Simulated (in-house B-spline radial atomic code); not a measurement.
# Pa: excited configurations

Wanted: excitation energies of Pa as differences of total energies (ΔSCF).

Method: scalar-relativistic (spin-free one-electron X2C) wB97X, spin-polarised, spherical density, exact exchange averaged over the configuration, Fermi nucleus, basis-set limit. Code: in-house B-spline radial atomic code version 1.

**1. The system**

```
element       : protactinium (Z = 91)
charge        : 0
electrons     : 91
configuration : [Rn] 5f2 6d1 7s2
Hamiltonian   : scalar-relativistic (X2C)
nucleus       : Fermi, rms radius 5.700 fm
```

Outer shells as boxes (Hund's rule):

[Rn] 5f2 6d1 7s2
```
[Rn] core
5f [↑ ][↑ ][  ][  ][  ][  ][  ]
6d [↑ ][  ][  ][  ][  ]
7s [↑↓]
```

Where spins are not typed, each open shell is filled with up spins first.

**2. The reference configuration**

Settings, as recorded:

```ini
Z = 91
electrons = 91.0
configuration = [Rn] 5f2 6d1 7s2
hamiltonian = x2c
method = wb97x
spin_polarised = True
nucleus = fermi
rms_radius = 5.699522479557397
mass_number = 231
atomic_mass = 231.0358825
speed_of_light = 137.035999084
exact_exchange = averaged over the configuration
```

Launch:

```sh
$ python run_scf.py task.json out
```

The settings of every run stand in task.json; they run in order.

The program writes no log. Results of the run, from its result record (rounded, main fields):

```text
status: converged
scf [iteration, energy, orbital gradient]:
  - [1, -27212.3969436, 1.36]
  - [2, -27215.1672602, 0.17]
  - [3, -27216.3826233, 0.0508]
  - [4, -27216.5013378, 0.0221]
  - [5, -27216.5167441, 0.00795]
  - [6, -27216.5198927, 0.0027]
  - [7, -27216.5202525, 0.00111]
  - [8, -27216.5203221, 0.00068]
  - [9, -27216.5203505, 0.000156]
  - [10, -27216.5203517, 4.18e-05]
  - [11, -27216.5203518, 5.49e-06]
  - [12, -27216.5203518, 5.4e-07]
energy [hartree]: {"total": -27216.5203518, "kinetic": 33148.7142257, "nuclear": -70099.6874996, "coulomb": 10211.5361291, "exact_exchange": -86.0719153211, "xc": -391.011291697}
orbitals [hartree, bohr; first row names the columns]:
  - ["name", "occ", "eps", "<r>", "<r^2>", "<1/r>", "r_max"]
  - ["1s up", 1.0, -4136.188, 0.012941, 0.00024158, 138.53, 0.0072149]
  - ["1s down", 1.0, -4136.1881, 0.012941, 0.00024158, 138.53, 0.0072149]
  - ["2s up", 1.0, -771.05454, 0.057249, 0.0039567, 33.091, 0.0489]
  - ["2s down", 1.0, -771.054, 0.057249, 0.0039567, 33.091, 0.0489]
  - ["2p up", 3.0, -648.2242, 0.053297, 0.0034988, 24.411, 0.040986]
  - ["2p down", 3.0, -648.22374, 0.053297, 0.0034988, 24.411, 0.040986]
  - ["3s up", 1.0, -194.5585, 0.14958, 0.025768, 11.692, 0.13911]
  - ["3s down", 1.0, -194.55198, 0.14958, 0.025767, 11.692, 0.13911]
  - ["3p up", 3.0, -160.10528, 0.15306, 0.027303, 9.43, 0.14084]
  - ["3p down", 3.0, -160.09831, 0.15305, 0.027302, 9.4302, 0.14084]
  - ["3d up", 5.0, -127.45288, 0.14018, 0.022983, 8.545, 0.11542]
  - ["3d down", 5.0, -127.4467, 0.14018, 0.022982, 8.5452, 0.11542]
  - ["4s up", 1.0, -49.560171, 0.32582, 0.11997, 4.9038, 0.31029]
  - ["4s down", 1.0, -49.555843, 0.32583, 0.11998, 4.9034, 0.3103]
  - ["4p up", 3.0, -38.19152, 0.34898, 0.13847, 4.1062, 0.32962]
  - ["4p down", 3.0, -38.187958, 0.34899, 0.13847, 4.106, 0.32963]
  - ["4d up", 5.0, -25.913983, 0.36412, 0.1527, 3.6475, 0.3342]
  - ["4d down", 5.0, -25.910006, 0.36412, 0.15269, 3.6473, 0.33421]
  - ["5s up", 1.0, -11.104933, 0.68448, 0.52364, 2.1231, 0.64868]
  - ["5s down", 1.0, -11.083534, 0.68377, 0.52254, 2.1259, 0.64841]
  - ["5p up", 3.0, -7.5852609, 0.7669, 0.66001, 1.7829, 0.71719]
  - ["5p down", 3.0, -7.555024, 0.76573, 0.65795, 1.7862, 0.71661]
  - ["4f up", 7.0, -13.126953, 0.36237, 0.15399, 3.2858, 0.291]
  - ["4f down", 7.0, -13.11959, 0.36236, 0.15396, 3.2856, 0.29104]
  - ["5d up", 5.0, -3.645299, 0.90897, 0.93889, 1.4556, 0.81684]
  - ["5d down", 5.0, -3.5988066, 0.90633, 0.93325, 1.4604, 0.81525]
  - ["6s up", 1.0, -1.8839063, 1.5223, 2.5901, 0.88079, 1.3928]
  - ["6s down", 1.0, -1.8301893, 1.525, 2.6012, 0.87914, 1.392]
  - ["6p up", 3.0, -0.99874637, 1.8611, 3.9066, 0.69678, 1.6482]
  - ["6p down", 3.0, -0.94656178, 1.8727, 3.9588, 0.69215, 1.6496]
  - ["5f up", 2.0, -0.24503531, 1.5657, 3.0981, 0.86586, 1.1093]
  - ["6d up", 1.0, -0.19495228, 3.2041, 12.181, 0.40459, 2.4398]
  - ["7s up", 1.0, -0.22881464, 4.1696, 19.663, 0.30372, 3.5526]
  - ["7s down", 1.0, -0.22277455, 4.2606, 20.503, 0.29561, 3.6136]
sum_r [bohr^k]: {"-1": 810.235, "1": 58.5966, "2": 106.9196}
```

Wall time 4.1 s (1 thread, shared host).

**3. [Rn] 5f1 6d1 7s2 7d1**

Settings: those of step 2 with these lines changed.

```diff
@@ -2,3 +2,3 @@
 electrons = 91.0
-configuration = [Rn] 5f2 6d1 7s2
+configuration = [Rn] 5f1 6d1 7s2 7d1
 hamiltonian = x2c
```

Results of the run:

```text
status: converged
scf [iteration, energy, orbital gradient]:
  - [1, -27212.4305353, 1.36]
  - [2, -27215.4619012, 0.129]
  - [3, -27216.2213758, 0.047]
  - [4, -27216.2935557, 0.0188]
  - [5, -27216.3093754, 0.00544]
  - [6, -27216.3116146, 0.00177]
  - [7, -27216.3111836, 0.00267]
  - [8, -27216.3117459, 0.00158]
  - [9, -27216.3117032, 0.00232]
  - [10, -27216.3118573, 0.000993]
  - [11, -27216.3118831, 0.000188]
  - [12, -27216.3118871, 0.000131]
  - [13, -27216.3118883, 0.000368]
  - [14, -27216.3118963, 0.000178]
  - [15, -27216.3118986, 0.000192]
  - [16, -27216.3118994, 0.000137]
  - [17, -27216.3118994, 9.77e-05]
  - [18, -27216.3118997, 3.2e-05]
  - [19, -27216.3118997, 8.46e-06]
  - [20, -27216.3118998, 3.81e-06]
  - [21, -27216.3118998, 3.23e-07]
energy [hartree]: {"total": -27216.3118998, "kinetic": 33149.0448485, "nuclear": -70068.783237, "coulomb": 10180.1354366, "exact_exchange": -86.0071724978, "xc": -390.701775373}
orbitals [hartree, bohr; first row names the columns]:
  - ["name", "occ", "eps", "<r>"]
  - ["1s up", 1.0, -4136.5327, 0.012941]
  - ["1s down", 1.0, -4136.5328, 0.012941]
  - ["2s up", 1.0, -771.41138, 0.057249]
  - ["2s down", 1.0, -771.41058, 0.057249]
  - ["2p up", 3.0, -648.58009, 0.053298]
  - ["2p down", 3.0, -648.57941, 0.053298]
  - ["3s up", 1.0, -194.9265, 0.14959]
  - ["3s down", 1.0, -194.92262, 0.14958]
  - ["3p up", 3.0, -160.473, 0.15306]
  - ["3p down", 3.0, -160.46884, 0.15306]
  - ["3d up", 5.0, -127.8202, 0.14018]
  - ["3d down", 5.0, -127.81631, 0.14018]
  - ["4s up", 1.0, -49.926529, 0.32581]
  - ["4s down", 1.0, -49.923699, 0.32582]
  - ["4p up", 3.0, -38.557471, 0.34897]
  - ["4p down", 3.0, -38.555105, 0.34898]
  - ["4d up", 5.0, -26.279736, 0.36411]
  - ["4d down", 5.0, -26.276993, 0.36411]
  - ["5s up", 1.0, -11.464805, 0.68389]
  - ["5s down", 1.0, -11.451033, 0.68352]
  - ["5p up", 3.0, -7.9383061, 0.76562]
  - ["5p down", 3.0, -7.9198173, 0.76505]
  - ["4f up", 7.0, -13.492851, 0.36234]
  - ["4f down", 7.0, -13.488239, 0.36233]
  - ["5d up", 5.0, -3.9824348, 0.90468]
  - ["5d down", 5.0, -3.955558, 0.90332]
  - ["6s up", 1.0, -2.1669282, 1.5021]
  - ["6s down", 1.0, -2.1324344, 1.501]
  - ["6p up", 3.0, -1.2543522, 1.8139]
  - ["6p down", 3.0, -1.2147005, 1.8156]
  - ["5f up", 1.0, -0.53756466, 1.4395]
  - ["6d up", 1.0, -0.38520869, 2.7295]
  - ["7s up", 1.0, -0.37275649, 3.6652]
  - ["7s down", 1.0, -0.36613513, 3.7214]
  - ["7d up", 1.0, -0.055242476, 11.994]
sum_r [bohr^k]: {"-1": 809.8967, "1": 66.97888, "2": 247.465}
energy_minus_base [hartree]: 0.20845205
```

Run time: 21 s. Hardware: 1 thread, shared host.

energy_minus_base is the energy less that of the reference run.

Radial density 4πr²n(r) and radial functions P(r) = rR(r):

```csv
r (bohr),4πr²n,5f up,6d up,7d up
0.00226,78.11,0.0000,0.0001,0.0000
0.00378,113.3,0.0000,0.0003,0.0000
0.00635,138.2,0.0000,0.0011,0.0001
0.0107,131.2,0.0001,0.0040,0.0003
0.0179,114.5,0.0009,0.0136,0.0010
0.0300,153.8,0.0051,0.0410,0.0031
0.0503,171.0,0.0254,0.0980,0.0074
0.0844,143.3,0.1005,0.1484,0.0112
0.142,157.7,0.2790,0.0473,0.0036
0.238,107.9,0.4296,-0.1872,-0.0141
0.399,86.75,0.1458,-0.0479,-0.0034
0.669,37.79,-0.5562,0.3234,0.0243
1.12,15.77,-0.8856,-0.0319,-0.0045
1.88,6.327,-0.5910,-0.6307,-0.0448
3.16,1.517,-0.1963,-0.5495,0.0040
5.30,0.2782,-0.0285,-0.1636,0.1434
8.89,0.09234,-0.0009,0.0049,0.3008
14.9,0.05979,0.0000,0.0135,0.2441
25.0,0.002050,0.0000,0.0025,0.0452
42.0,6.286e-07,0.0000,0.0000,0.0008
```

Clear maxima of the radial density (full grid of the record): 0.0082, 0.039, 0.11, 0.31, 12 bohr.

**4. [Rn] 5f2 6d2 7s1**

Settings: those of step 3 with these lines changed.

```diff
@@ -2,3 +2,3 @@
 electrons = 91.0
-configuration = [Rn] 5f1 6d1 7s2 7d1
+configuration = [Rn] 5f2 6d2 7s1
 hamiltonian = x2c
```

Results of the run:

```text
status: converged
scf [iteration, energy, orbital gradient]:
  - [1, -27212.0617187, 1.36]
  - [2, -27214.8798505, 0.182]
  - [3, -27216.2920616, 0.0515]
  - [4, -27216.4331111, 0.0206]
  - [5, -27216.4488227, 0.00873]
  - [6, -27216.4522646, 0.00302]
  - [7, -27216.4525826, 0.00106]
  - [8, -27216.4526586, 0.0007]
  - [9, -27216.4526805, 0.000159]
  - [10, -27216.452682, 4.16e-05]
  - [11, -27216.4526821, 4.89e-06]
  - [12, -27216.4526821, 9.47e-07]
  - [13, -27216.4526821, 1.02e-07]
energy [hartree]: {"total": -27216.4526821, "kinetic": 33148.494949, "nuclear": -70103.1604358, "coulomb": 10215.3012203, "exact_exchange": -86.0602662492, "xc": -391.028149367}
orbitals [hartree, bohr; first row names the columns]:
  - ["name", "occ", "eps", "<r>"]
  - ["1s up", 1.0, -4136.1473, 0.012941]
  - ["1s down", 1.0, -4136.147, 0.012941]
  - ["2s up", 1.0, -771.01199, 0.057249]
  - ["2s down", 1.0, -771.01074, 0.057249]
  - ["2p up", 3.0, -648.18158, 0.053297]
  - ["2p down", 3.0, -648.18059, 0.053297]
  - ["3s up", 1.0, -194.51654, 0.14959]
  - ["3s down", 1.0, -194.50974, 0.14958]
  - ["3p up", 3.0, -160.06331, 0.15306]
  - ["3p down", 3.0, -160.05617, 0.15305]
  - ["3d up", 5.0, -127.41084, 0.14018]
  - ["3d down", 5.0, -127.40431, 0.14018]
  - ["4s up", 1.0, -49.518445, 0.32582]
  - ["4s down", 1.0, -49.513467, 0.32583]
  - ["4p up", 3.0, -38.149778, 0.34898]
  - ["4p down", 3.0, -38.145688, 0.34898]
  - ["4d up", 5.0, -25.872325, 0.36412]
  - ["4d down", 5.0, -25.867683, 0.36412]
  - ["5s up", 1.0, -11.063604, 0.68444]
  - ["5s down", 1.0, -11.040422, 0.68379]
  - ["5p up", 3.0, -7.5434843, 0.76677]
  - ["5p down", 3.0, -7.5120428, 0.76565]
  - ["4f up", 7.0, -13.085264, 0.36237]
  - ["4f down", 7.0, -13.077387, 0.36236]
  - ["5d up", 5.0, -3.6022238, 0.90864]
  - ["5d down", 5.0, -3.555045, 0.90599]
  - ["6s up", 1.0, -1.8409382, 1.5268]
  - ["6s down", 1.0, -1.779987, 1.5286]
  - ["6p up", 3.0, -0.96537542, 1.8772]
  - ["6p down", 3.0, -0.89826848, 1.8742]
  - ["5f up", 2.0, -0.20451086, 1.6063]
  - ["6d up", 2.0, -0.16923488, 3.3196]
  - ["7s up", 1.0, -0.21214363, 4.2521]
sum_r [bohr^k]: {"-1": 810.2723, "1": 57.99143, "2": 102.2597}
energy_minus_base [hartree]: 0.0676697284
```

Wall time 3.8 s (1 thread, shared host).

**5. [Rn] 5f2 6d1 7s1 8s1**

Settings: those of step 4 with these lines changed.

```diff
@@ -2,3 +2,3 @@
 electrons = 91.0
-configuration = [Rn] 5f2 6d2 7s1
+configuration = [Rn] 5f2 6d1 7s1 8s1
 hamiltonian = x2c
```

Results of the run:

```text
status: converged
scf [iteration, energy, orbital gradient]:
  - [1, -27212.0067556, 1.36]
  - [2, -27215.0568063, 0.175]
  - [3, -27216.1965948, 0.0504]
  - [4, -27216.3293305, 0.0217]
  - [5, -27216.352732, 0.0125]
  - [6, -27216.3576829, 0.00999]
  - [7, -27216.3590946, 0.00699]
  - [8, -27216.3590676, 0.0128]
  - [9, -27216.3595722, 0.00983]
  - [10, -27216.3596358, 0.00507]
  - [11, -27207.6149102, 0.217]
  - [12, -27207.6146283, 0.217]
  - [13, -27207.6101449, 0.218]
  - [14, -27207.6096433, 0.218]
  - [15, -27207.610897, 0.218]
  - [16, -27207.6239706, 0.216]
  - [17, -27207.6131484, 0.218]
  - [18, -27211.1508233, 0.201]
  - [19, -27211.1092041, 0.212]
  - [20, -27211.1226648, 0.208]
  - [21, -27168.1155424, 0.321]
  - [22, -27152.7096643, 0.598]
  - [23, -27209.4853912, 0.421]
  - [24, -27215.9238935, 0.0964]
  - [25, -27216.2866676, 0.0318]
  - [26, -27216.2999758, 0.0275]
  - [27, -27216.3025182, 0.0265]
  - [28, -27216.3026052, 0.0263]
  - [29, -27216.3063897, 0.0257]
  - [30, -27216.3085855, 0.025]
  - [31, -27216.3175918, 0.0249]
  - [32, -27216.3294676, 0.0363]
  - [33, -27216.3144095, 0.0882]
  - [34, -27216.3341639, 0.0639]
  - [35, -27216.3484764, 0.038]
  - [36, -27216.3562417, 0.0169]
  - [37, -27216.3594921, 0.00804]
  - [38, -27216.3584193, 0.0266]
  - [39, -27216.3596263, 0.0158]
  - [40, -27216.3596636, 0.0152]
  - [41, -27216.3598602, 0.0135]
  - [42, -27216.3597247, 0.0121]
  - [43, -27216.3596631, 0.00827]
  - [44, -27216.3597191, 0.0103]
  - [45, -27216.3598209, 0.0123]
  - "... 20 more rows left out ..."
energy [hartree]: {"total": -27216.3599749, "kinetic": 33148.4867229, "nuclear": -70089.4410567, "coulomb": 10201.5832967, "exact_exchange": -86.027413057, "xc": -390.961524761}
orbitals [hartree, bohr; first row names the columns]:
  - ["name", "occ", "eps", "<r>"]
  - ["1s up", 1.0, -4136.2995, 0.012941]
  - ["1s down", 1.0, -4136.2989, 0.012941]
  - ["2s up", 1.0, -771.16499, 0.057249]
  - ["2s down", 1.0, -771.16399, 0.057249]
  - ["2p up", 3.0, -648.3346, 0.053297]
  - ["2p down", 3.0, -648.33384, 0.053297]
  - ["3s up", 1.0, -194.66872, 0.14958]
  - ["3s down", 1.0, -194.6617, 0.14958]
  - ["3p up", 3.0, -160.21546, 0.15306]
  - ["3p down", 3.0, -160.20814, 0.15305]
  - ["3d up", 5.0, -127.56303, 0.14018]
  - ["3d down", 5.0, -127.55653, 0.14018]
  - ["4s up", 1.0, -49.670537, 0.32582]
  - ["4s down", 1.0, -49.665508, 0.32583]
  - ["4p up", 3.0, -38.301841, 0.34898]
  - ["4p down", 3.0, -38.297758, 0.34898]
  - ["4d up", 5.0, -26.024315, 0.36412]
  - ["4d down", 5.0, -26.019791, 0.36412]
  - ["5s up", 1.0, -11.215668, 0.68448]
  - ["5s down", 1.0, -11.192617, 0.68379]
  - ["5p up", 3.0, -7.6959935, 0.76693]
  - ["5p down", 3.0, -7.6642644, 0.76567]
  - ["4f up", 7.0, -13.237264, 0.36237]
  - ["4f down", 7.0, -13.229357, 0.36236]
  - ["5d up", 5.0, -3.756304, 0.90905]
  - ["5d down", 5.0, -3.7077271, 0.90625]
  - ["6s up", 1.0, -1.9963421, 1.5216]
  - ["6s down", 1.0, -1.9374822, 1.5281]
  - ["6p up", 3.0, -1.1112808, 1.8587]
  - ["6p down", 3.0, -1.0548607, 1.8639]
  - ["5f up", 2.0, -0.35643414, 1.5455]
  - ["6d up", 1.0, -0.29818903, 2.9551]
  - ["7s up", 1.0, -0.31578394, 3.8151]
  - ["8s up", 1.0, -0.077624104, 10.624]
sum_r [bohr^k]: {"-1": 810.1219, "1": 64.28448, "2": 203.8767}
energy_minus_base [hartree]: 0.160376873
```

Wall time 35 s (1 thread, shared host).

**6. Configuration [Rn] 5f2 6d1 7s1 8p1**

Settings: those of step 5 with these lines changed.

```diff
@@ -2,3 +2,3 @@
 electrons = 91.0
-configuration = [Rn] 5f2 6d1 7s1 8s1
+configuration = [Rn] 5f2 6d1 7s1 8p1
 hamiltonian = x2c
```

Results of the run:

```text
status: converged
scf [iteration, energy, orbital gradient]:
  - [1, -27211.941899, 1.36]
  - [2, -27215.0502642, 0.175]
  - [3, -27216.1945243, 0.0505]
  - [4, -27216.3204579, 0.0207]
  - [5, -27216.334747, 0.00772]
  - [6, -27216.336733, 0.00184]
  - [7, -27216.3370668, 0.00111]
  - [8, -27216.3372963, 0.00137]
  - [9, -27216.3370544, 0.00374]
  - [10, -27216.3372316, 0.00383]
  - [11, -27216.3372268, 0.00514]
  - [12, -27216.3373542, 0.000359]
  - [13, -27216.3373549, 0.000302]
  - [14, -27216.3373547, 0.000741]
  - [15, -27216.3373565, 0.000399]
  - [16, -27216.3373575, 7.92e-05]
  - [17, -27216.3373575, 5.95e-05]
  - [18, -27216.3373575, 1.74e-05]
  - [19, -27216.3373575, 2.2e-06]
  - [20, -27216.3373575, 1.36e-06]
  - [21, -27216.3373575, 5.38e-08]
energy [hartree]: {"total": -27216.3373575, "kinetic": 33148.4469943, "nuclear": -70087.0985089, "coulomb": 10199.2579772, "exact_exchange": -85.9849836383, "xc": -390.958836408}
orbitals [hartree, bohr; first row names the columns]:
  - ["name", "occ", "eps", "<r>"]
  - ["1s up", 1.0, -4136.325, 0.012941]
  - ["1s down", 1.0, -4136.3244, 0.012941]
  - ["2s up", 1.0, -771.1904, 0.057249]
  - ["2s down", 1.0, -771.18942, 0.057249]
  - ["2p up", 3.0, -648.36002, 0.053297]
  - ["2p down", 3.0, -648.35926, 0.053297]
  - ["3s up", 1.0, -194.69412, 0.14958]
  - ["3s down", 1.0, -194.68713, 0.14958]
  - ["3p up", 3.0, -160.24087, 0.15306]
  - ["3p down", 3.0, -160.23356, 0.15305]
  - ["3d up", 5.0, -127.58845, 0.14018]
  - ["3d down", 5.0, -127.58195, 0.14018]
  - ["4s up", 1.0, -49.69593, 0.32582]
  - ["4s down", 1.0, -49.690931, 0.32583]
  - ["4p up", 3.0, -38.327252, 0.34898]
  - ["4p down", 3.0, -38.32318, 0.34898]
  - ["4d up", 5.0, -26.049721, 0.36412]
  - ["4d down", 5.0, -26.045213, 0.36412]
  - ["5s up", 1.0, -11.241023, 0.68448]
  - ["5s down", 1.0, -11.218015, 0.68379]
  - ["5p up", 3.0, -7.7213549, 0.76692]
  - ["5p down", 3.0, -7.6896562, 0.76567]
  - ["4f up", 7.0, -13.262672, 0.36237]
  - ["4f down", 7.0, -13.254776, 0.36236]
  - ["5d up", 5.0, -3.7816278, 0.90905]
  - ["5d down", 5.0, -3.7331077, 0.90625]
  - ["6s up", 1.0, -2.0216123, 1.5216]
  - ["6s down", 1.0, -1.9628224, 1.528]
  - ["6p up", 3.0, -1.1363517, 1.8576]
  - ["6p down", 3.0, -1.0800701, 1.8632]
  - ["5f up", 2.0, -0.38164785, 1.5451]
  - ["6d up", 1.0, -0.32291669, 2.9635]
  - ["7s up", 1.0, -0.34022257, 3.855]
  - ["8p up", 1.0, -0.053747149, 14.367]
sum_r [bohr^k]: {"-1": 810.0961, "1": 68.06928, "2": 309.1477}
energy_minus_base [hartree]: 0.182994338
```

Run time: 23 s. Hardware: 1 thread, shared host.

**7. The excitation energies**

| net move | configuration | 2|M_S|+1 | energy above the reference (eV) | largest <r> (bohr) |
| --- | --- | --- | --- | --- |
| 7s → 6d | [Rn] 5f2 6d2 7s1 | 6 | 1.841 | 4.25 |
| 7s → 8s | [Rn] 5f2 6d1 7s1 8s1 | 6 | 4.364 | 10.6 |
| 7s → 8p | [Rn] 5f2 6d1 7s1 8p1 | 6 | 4.980 | 14.4 |
| 5f → 7d | [Rn] 5f1 6d1 7s2 7d1 | 4 | 5.672 | 12.0 |

**Reading.** The lowest of them is 7s → 6d at 1.841 eV and the highest 5f → 7d at 5.672 eV. Two partly filled shells share a symmetry and can mix in the average, which may lower the energy, for: 5f → 7d. The reference has 2|M_S|+1 = 4; 3 of the configurations differ from it in spin. These are spherical averages at the typed spins, not spectroscopic levels.

Members of this set that are not shown: 7 did not converge.
